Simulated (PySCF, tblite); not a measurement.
# VF₆−: changes of charge, part 2 of 2

tblite 0.8.0 and PySCF 2.14.0. Atoms count from 0. The steps go on from the part before.

## 10. Single point (VF6−): B3LYP-D3(BJ)/ma-def2-SVP

Geometry: BP86-D3(BJ)/ma-def2-SVP, that of another charge or spin state.

What the job is given:

```
{"job": {"kind": "sp", "xc": "B3LYP", "basis": "ma-def2-SVP", "d3": "d3bj", "grid": 2}, "charge": -1, "multiplicity": 1}
V      0.186775     0.018948    -0.159229
F     -0.527824    -0.032277     1.668418
F      0.164034     0.001413    -1.878015
F      1.824186     0.195310     0.329848
F     -1.751512    -0.177244     0.099243
F     -0.121139     1.741979    -0.100918
F      0.237606    -1.728838    -0.068276
```

Log:

```text
coarse grid: 39360 points
cycle   1  E = -1542.1600889846  dE =  3.166e-01  |g| = 1.738e+00  |ddm| = 7.894e+00
cycle   2  E = -1511.1271304305  dE =  3.103e+01  |g| = 9.211e+00  |ddm| = 4.954e+01
cycle   3  E = -1540.4490475867  dE = -2.932e+01  |g| = 4.028e+00  |ddm| = 4.162e+01
cycle   4  E = -1540.4979718225  dE = -4.892e-02  |g| = 3.311e+00  |ddm| = 7.355e+00
cycle   5  E = -1542.7723223372  dE = -2.274e+00  |g| = 3.831e-01  |ddm| = 2.644e+00
cycle   6  E = -1542.7658829446  dE =  6.439e-03  |g| = 4.152e-01  |ddm| = 2.645e+00
cycle   7  E = -1542.7900795900  dE = -2.420e-02  |g| = 2.051e-01  |ddm| = 9.874e-01
cycle   8  E = -1542.7959722154  dE = -5.893e-03  |g| = 1.090e-01  |ddm| = 3.030e-01
cycle   9  E = -1542.7976361703  dE = -1.664e-03  |g| = 6.007e-02  |ddm| = 1.460e-01
cycle  10  E = -1542.7982429244  dE = -6.068e-04  |g| = 2.004e-02  |ddm| = 1.727e-01
cycle  11  E = -1542.7983087374  dE = -6.581e-05  |g| = 5.864e-03  |ddm| = 2.274e-02
cycle  12  E = -1542.7983152254  dE = -6.488e-06  |g| = 1.524e-03  |ddm| = 2.013e-02
final grid: 82920 points
cycle  13  E = -1542.7979460042  dE =  2.089e-06  |g| = 3.898e-03  |ddm| = 6.819e-03
cycle  14  E = -1542.7979276899  dE =  1.831e-05  |g| = 1.076e-02  |ddm| = 2.365e-02
cycle  15  E = -1542.7979467869  dE = -1.910e-05  |g| = 3.177e-03  |ddm| = 2.905e-02
cycle  16  E = -1542.7979487122  dE = -1.925e-06  |g| = 1.116e-04  |ddm| = 1.004e-02
cycle  17  E = -1542.7979487136  dE = -1.307e-09  |g| = 7.104e-05  |ddm| = 2.336e-04
converged SCF energy = -1542.7979487136
```

Run time: 6.8 s. Hardware: 1 thread of Arm Neoverse V2, shared host.

## 11. Single point (VF6 radical): B3LYP-D3(BJ)/ma-def2-SVP

Geometry: BP86-D3(BJ)/ma-def2-SVP.

The job, as its differences from that of step 10:

```diff
@@ -1,2 +1,2 @@
-{"job": {"kind": "sp", "xc": "B3LYP", "basis": "ma-def2-SVP", "d3": "d3bj", "grid": 2}, "charge": -1, "multiplicity": 1}
+{"job": {"kind": "sp", "xc": "B3LYP", "basis": "ma-def2-SVP", "d3": "d3bj", "grid": 2}, "charge": 0, "multiplicity": 2}
 V      0.186775     0.018948    -0.159229
```

Log:

```text
final grid: 82920 points
cycle   1  E = -1542.5921918205  dE =  7.421e-10  |g| = 5.104e-05  |ddm| = 2.339e-04
converged SCF energy = -1542.5921918205
```

It took 1.8 min on 1 thread of Arm Neoverse V2, shared host.

## 12. Single point (VF₆−): B3LYP-D3(BJ)/ma-def2-SVP in dichloromethane

Geometry: BP86-D3(BJ)/ma-def2-SVP.

What the job is given:

```
{"job": {"kind": "sp", "xc": "B3LYP", "basis": "ma-def2-SVP", "d3": "d3bj", "grid": 2, "solvent": "dichloromethane"}, "charge": -1, "multiplicity": 1}
V      0.000963     0.001430    -0.007696
F     -0.008242    -0.001829     1.794625
F      0.010800     0.004315    -1.810042
F      1.803161     0.009268     0.002033
F     -1.801255    -0.006147    -0.017043
F     -0.007092     1.803653    -0.004877
F      0.008358    -1.800835    -0.010942
```

Log:

```text
final grid: 82920 points
cycle   1  E = -1542.9357382605  dE = -3.804e-05  |g| = 1.396e-02  |ddm| = 2.315e-01
cycle   2  E = -1542.9350381031  dE =  7.002e-04  |g| = 6.147e-02  |ddm| = 3.608e-01
cycle   3  E = -1542.9357772545  dE = -7.392e-04  |g| = 3.689e-03  |ddm| = 2.578e-01
cycle   4  E = -1542.9357794910  dE = -2.236e-06  |g| = 2.583e-04  |ddm| = 1.929e-02
cycle   5  E = -1542.9357795010  dE = -1.003e-08  |g| = 9.797e-05  |ddm| = 8.560e-04
cycle   6  E = -1542.9357795009  dE =  1.905e-10  |g| = 1.071e-04  |ddm| = 2.712e-04
cycle   7  E = -1542.9357795029  dE = -2.078e-09  |g| = 2.901e-06  |ddm| = 1.478e-04
converged SCF energy = -1542.9357795029
```

It took 4.5 s on 1 thread of Arm Neoverse V2, shared host.

## 13. Single point (VF6 radical): B3LYP-D3(BJ)/ma-def2-SVP in dichloromethane

Geometry: BP86-D3(BJ)/ma-def2-SVP.

What the job is given:

```
{"job": {"kind": "sp", "xc": "B3LYP", "basis": "ma-def2-SVP", "d3": "d3bj", "grid": 2, "solvent": "dichloromethane"}, "charge": 0, "multiplicity": 2}
V      0.186775     0.018948    -0.159229
F     -0.527824    -0.032277     1.668418
F      0.164034     0.001413    -1.878015
F      1.824186     0.195310     0.329848
F     -1.751512    -0.177244     0.099243
F     -0.121139     1.741979    -0.100918
F      0.237606    -1.728838    -0.068276
```

Log:

```text
final grid: 82920 points
cycle   1  E = -1542.5942727598  dE =  1.086e-04  |g| = 2.497e-02  |ddm| = 2.228e-01
cycle   2  E = -1542.5903733036  dE =  3.899e-03  |g| = 1.062e-01  |ddm| = 4.221e-01
cycle   3  E = -1542.5944213155  dE = -4.048e-03  |g| = 1.651e-02  |ddm| = 3.494e-01
cycle   4  E = -1542.5945151230  dE = -9.381e-05  |g| = 2.297e-03  |ddm| = 3.139e-02
cycle   5  E = -1542.5945168354  dE = -1.712e-06  |g| = 8.643e-04  |ddm| = 1.157e-02
cycle   6  E = -1542.5945170887  dE = -2.534e-07  |g| = 1.976e-04  |ddm| = 9.130e-04
cycle   7  E = -1542.5945170970  dE = -8.267e-09  |g| = 1.542e-04  |ddm| = 2.873e-04
cycle   8  E = -1542.5945171064  dE = -9.397e-09  |g| = 4.683e-05  |ddm| = 1.926e-04
converged SCF energy = -1542.5945171064
```

Run time: 8 s. Hardware: 1 thread of Arm Neoverse V2, shared host.

## 14. Single point (VF₆−): B3LYP-D3(BJ)/ma-def2-SVP in tetrahydrofuran

Geometry: BP86-D3(BJ)/ma-def2-SVP.

What the job is given:

```
{"job": {"kind": "sp", "xc": "B3LYP", "basis": "ma-def2-SVP", "d3": "d3bj", "grid": 2, "solvent": "tetrahydrofuran"}, "charge": -1, "multiplicity": 1}
V      0.000963     0.001430    -0.007696
F     -0.008242    -0.001829     1.794625
F      0.010800     0.004315    -1.810042
F      1.803161     0.009268     0.002033
F     -1.801255    -0.006147    -0.017043
F     -0.007092     1.803653    -0.004877
F      0.008358    -1.800835    -0.010942
```

Log:

```text
final grid: 82920 points
cycle   1  E = -1542.9338283638  dE = -3.595e-05  |g| = 1.360e-02  |ddm| = 2.241e-01
cycle   2  E = -1542.9331634399  dE =  6.649e-04  |g| = 5.992e-02  |ddm| = 3.519e-01
cycle   3  E = -1542.9338653578  dE = -7.019e-04  |g| = 3.601e-03  |ddm| = 2.513e-01
cycle   4  E = -1542.9338674888  dE = -2.131e-06  |g| = 2.518e-04  |ddm| = 1.881e-02
cycle   5  E = -1542.9338674981  dE = -9.377e-09  |g| = 9.824e-05  |ddm| = 8.335e-04
converged SCF energy = -1542.9338674981
```

It took 3.5 s on 1 thread of Arm Neoverse V2, shared host.

## 15. Single point (VF6 radical): B3LYP-D3(BJ)/ma-def2-SVP in tetrahydrofuran

Geometry: BP86-D3(BJ)/ma-def2-SVP.

What the job is given:

```
{"job": {"kind": "sp", "xc": "B3LYP", "basis": "ma-def2-SVP", "d3": "d3bj", "grid": 2, "solvent": "tetrahydrofuran"}, "charge": 0, "multiplicity": 2}
V      0.186775     0.018948    -0.159229
F     -0.527824    -0.032277     1.668418
F      0.164034     0.001413    -1.878015
F      1.824186     0.195310     0.329848
F     -1.751512    -0.177244     0.099243
F     -0.121139     1.741979    -0.100918
F      0.237606    -1.728838    -0.068276
```

Log:

```text
final grid: 82920 points
cycle   1  E = -1542.5941905787  dE =  1.018e-04  |g| = 2.403e-02  |ddm| = 2.137e-01
cycle   2  E = -1542.5905955212  dE =  3.595e-03  |g| = 1.019e-01  |ddm| = 4.054e-01
cycle   3  E = -1542.5943273487  dE = -3.732e-03  |g| = 1.596e-02  |ddm| = 3.360e-01
cycle   4  E = -1542.5944152380  dE = -8.789e-05  |g| = 2.187e-03  |ddm| = 3.052e-02
cycle   5  E = -1542.5944167852  dE = -1.547e-06  |g| = 8.329e-04  |ddm| = 1.112e-02
cycle   6  E = -1542.5944170210  dE = -2.358e-07  |g| = 1.903e-04  |ddm| = 8.939e-04
cycle   7  E = -1542.5944170283  dE = -7.308e-09  |g| = 1.512e-04  |ddm| = 2.731e-04
cycle   8  E = -1542.5944170374  dE = -9.077e-09  |g| = 4.418e-05  |ddm| = 1.852e-04
converged SCF energy = -1542.5944170374
```

It took 8.1 s on 1 thread of Arm Neoverse V2, shared host.

## 16. Changes of charge: B3LYP-D3(BJ)/ma-def2-SVP

This step combines the energies above: geometries from BP86-D3(BJ)/ma-def2-SVP, zero-point and thermal terms from GFN2-xTB.

What the job is given:

```
{"job": {"kind": "rx", "dirs": [1], "deep": 3, "geom": {"xc": "BP86", "basis": "ma-def2-SVP", "d3": "d3bj", "grid": 1}, "level": {"xc": "B3LYP", "basis": "ma-def2-SVP", "d3": "d3bj", "solvents": ["dichloromethane", "tetrahydrofuran"]}}, "charge": -1, "multiplicity": 1}
V      0.000963     0.001430    -0.007696
F     -0.008242    -0.001829     1.794625
F      0.010800     0.004315    -1.810042
F      1.803161     0.009268     0.002033
F     -1.801255    -0.006147    -0.017043
F     -0.007092     1.803653    -0.004877
F      0.008358    -1.800835    -0.010942
```

Output (the driver's rows laid out field by field):

```text
ionisation and electron attachment, B3LYP-D3(BJ)/ma-def2-SVP // BP86-D3(BJ)/ma-def2-SVP

row 1
  change                  oxidation
  charge                  0
  multiplicity            2
  vertical_ev             8.3845
  vertical_s2             0.78
  formula                 F6V
  kept                    yes
  pieces                  1
  point_group             C2v
  adiabatic_electronic_ev 7.325
  adiabatic_ev            7.2459
  free_energy_ev          7.1107
  s2                      0.766
  bonds_moved             0 4 1.802 1.965; 0 1 1.802 1.963; 0 3 1.802 1.718; 0 2 1.802 1.719
  spin_on                 1 F 0.534; 4 F 0.533
  charge_moved            1 F 0.232; 4 F 0.232; 3 F 0.155; 2 F 0.154
  vertical_back_ev        5.5989
  relaxation_parent_ev    1.726
  relaxation_ion_ev       1.0595
  reorganisation_ev       2.7855
  solution                solvent dichloromethane, absolute_potential_v 9.0719, solvation_parent_kj -195.34, solvation_ion_kj -6.11; solvent tetrahydrofuran, absolute_potential_v 9.0226, solvation_parent_kj -190.32, solvation_ion_kj -5.84
```

Run time: 16 min. Hardware: 1 thread of Arm Neoverse V2, shared host.

Energy taken up on oxidation, or given off on reduction (eV; adiabatic with zero-point energy):

```tsv
change	product	vertical	adiabatic	free energy	reorganisation	⟨S²⟩
oxidation (multiplicity 2)	F6V	8.38	7.25	7.11	2.79	0.77
```

On oxidation to multiplicity 2 charge changes most on F1 (+0.23 e), F4 (+0.23 e), F3 (+0.15 e); the spin sits on F1 (0.53), F4 (0.53); the bond V0–F4 goes from 1.802 to 1.965 Å; the absolute potential is 9.07 V in dichloromethane, 9.02 V in tetrahydrofuran.

## 17. Summary of results

What follows sums up all 2 parts.

| quantity | value |
| --- | --- |
| strongest single infrared mode (GFN2-xTB) | 556 cm⁻¹, 356 km/mol |
| zero-point energy (GFN2-xTB) | 7.8 kcal/mol |
| point group | Oh |
| rotational constants (main isotopes) | 2.05, 2.05, 2.05 GHz |
| energy to remove an electron (B3LYP-D3(BJ)/ma-def2-SVP) | vertical 8.38 eV, adiabatic 7.25 eV |

What this shows: No mode is imaginary among the 15: a minimum at this level. GFN2-xTB is a fitted tight-binding method: band positions and strengths are rough. Its intensities can rank the bands wrongly. The optimisation took 3 steps and gained 0.970 eV; among the close pairs (by a distance rule), V0–F3 changed most, from 1.704 to 1.802 Å (BP86/ma-def2-SVP). At B3LYP-D3(BJ)/ma-def2-SVP, relaxation with the zero-point term after oxidation moves the energy taken up from 8.38 eV (vertical) to 7.25 eV (adiabatic, with zero-point energy).
